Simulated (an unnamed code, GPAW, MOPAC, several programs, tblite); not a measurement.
SnOS (Janus 1T monolayer) from semi-empirical methods to plane-wave DFT

SnOS (Janus 1T monolayer), relaxed with r2SCAN in the unnamed code, was computed with several methods. In-plane lattice: a = 3.427 Å, b = 3.427 Å, γ = 120.0°; thickness between the outer nuclei 2.44 Å. Sn is surrounded by 3 O at 2.18 Å and 3 S at 2.50 Å; O is surrounded by 3 Sn at 2.18 Å; S is surrounded by 3 Sn at 2.50 Å. The cell comes from a prototype generator: it can be a known phase or a hypothetical one. Spin polarisation is off.

```yaml
crystal:
  lattice:
    - [3.42727, 0.00000, 0.00000]
    - [-1.71364, 2.96810, 0.00000]
    - [0.00000, 0.00000, 29.11079]
  atoms:
    - { symbol: Sn, position: [0.00000, 0.00000, 0.31604] }
    - { symbol: O, position: [0.33333, 0.66667, 0.34767] }
    - { symbol: S, position: [0.66667, 0.33333, 0.26378] }
```
Two periodic directions, a and b.

Gaps and times are for a single point on this cell. Times are rough, from shared hosts (Arm Neoverse V1), and each method has its own mesh and cell size. PM6 (MOPAC), PM7 (MOPAC), GFN1-xTB (tblite), GFN2-xTB (tblite) treat a cluster of cells at its zone centre, which samples few k points: where these miss a band edge, the gap comes out too large for that reason alone. Gaps from k meshes are read at a limited set of points (mesh, symmetry points, PBE's band edges), so each method's own least gap may be somewhat smaller. xTB and the PM methods were fitted mostly to molecules, and can miss a solid's gap by electronvolts. Minimal bases can be far off for gaps. GLLB-SC's gap includes the derivative discontinuity. d marks a direct gap, i an indirect one (no mark: not told apart), a dash a value that wasn't computed or didn't pass its checks.

```
                              method              kind  gap (eV)  atoms computed  processor time
                         PM7 (MOPAC)    semi-empirical      6.66              27
                         PM6 (MOPAC)    semi-empirical      5.97              27
                   GFN1-xTB (tblite)     tight binding      1.46              27
                   GFN2-xTB (tblite)     tight binding      1.03              27
light PBE (260 eV and a coarse mesh)  light plane-wave    0.86 d               3           4.1 s
              PBE/single zeta (GPAW)       small basis    0.96 d               3
                                 PBE         semilocal    0.91 d               3            17 s
                              r2SCAN         semilocal    1.27 d               3            38 s
                      GLLB-SC (GPAW)   model potential      1.98               3
```

Against r2SCAN (1.27 eV) and with closed or daggered gaps left aside, the nearest gap at the points sampled is that of GFN1-xTB (tblite) (+0.19 eV) and the farthest that of PM7 (MOPAC) (+5.39 eV). r2SCAN is only a yardstick of convenience: semilocal gaps usually lie below measured ones, which GLLB-SC and hybrids aim to mend.

Spin-orbit coupling is left out, which matters wherever the heavy atoms make up the band edges.
